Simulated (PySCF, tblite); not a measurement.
# C₆H₇FNSi radical: geometry, infrared bands and EPR parameters

What infrared bands and EPR parameters should C₆H₇FNSi radical (`C=Cc1cccn1[SiH]F`) show?

Programs: tblite 0.8.0 and PySCF 2.14.0, with density-fitted response routines of our own. Each step states its level of theory. These are calculated values for one molecule in the gas phase, unless marked as measured. Atoms count from 0, in the outputs and in this text.

### Step 1. Starting geometry

16 atoms, charge 0, multiplicity 2; geometry from: force field or distance geometry start.

Bonds of the start (Å): C0–C1 1.35, C1–C2 1.40, C2–C3 1.40, C3–C4 1.40, C4–C5 1.38, C5–N6 1.37, N6–Si7 1.77, Si7–F8 1.61, N6–C2 1.40, C0–H9 1.08, C0–H10 1.08, C1–H11 1.10, C3–H12 1.08, C4–H13 1.09, C5–H14 1.08, Si7–H15 1.49.

### Step 2. Relaxing the molecule with GFN2-xTB

What the job is given:

```
{"job": {"kind": "relax", "xc": "GFN2-xTB", "basis": "xTB"}, "charge": 0, "multiplicity": 2}
C      2.308200    -1.151500     0.877500
C      0.961900    -1.043600     0.793800
C      0.356800     0.066400     0.182800
C      0.766800     1.392800     0.017200
C     -0.247200     2.106700    -0.636100
C     -1.275500     1.225800    -0.903600
N     -0.903800    -0.001200    -0.413700
Si    -1.915500    -1.431600    -0.657200
F     -2.126800    -2.213500     0.731100
H      2.752900    -2.001800     1.375900
H      2.965800    -0.407300     0.455700
H      0.358600    -1.836600     1.254800
H      1.701700     1.790200     0.392800
H     -0.227400     3.157900    -0.908000
H     -2.224000     1.400200    -1.393900
H     -3.260100    -1.043900    -1.180300
```

Command:

```bash
OMP_NUM_THREADS=1 python probes_run.py task.json out
```

The driver reads the jobs from task.json and runs them one after another.

**Question.** This job is followed by: GFN2-xTB harmonic vibrations, gas phase; UKS B3LYP, pcH-1 on C F H N Si, non-relativistic, mean-field spin-orbit, GIAO. Predict these results of the whole session: strongest single infrared mode (GFN2-xTB); zero-point energy (GFN2-xTB); g(iso) (B3LYP); ⟨S²⟩; largest a(iso); surface potential, least and greatest.

**Answer**, as computed:

```
                                 quantity                    value
strongest single infrared mode (GFN2-xTB)    2384 cm⁻¹, 244 km/mol
             zero-point energy (GFN2-xTB)            70.9 kcal/mol
                           g(iso) (B3LYP)                  2.00190
                                     ⟨S²⟩       0.751 (exact 0.75)
                           largest a(iso)  29Si on Si7, -800.6 MHz
    surface potential, least and greatest       -1.00 V and 1.41 V
```

What this shows: Relaxing lowered the energy by 0.227 eV in 62 steps; the close pair that moved most is Si7–H15, from 1.494 to 1.447 Å. No mode is imaginary among the 42: a minimum at this level. The strongest single mode, at 2384 cm⁻¹, moves mainly H15. GFN2-xTB is a fitted tight-binding method: band positions and strengths are rough. Its intensities can rank the bands wrongly. Si7 carries the largest spin population, 0.81 e. The isotropic g lies 0.4 ppt below the free-electron value.

Wall times with 16 atoms in the input: PySCF, 2.2 min, on one thread of Arm Neoverse V2. The times give a sense of scale. The hosts were shared with other jobs, which can slow a run.
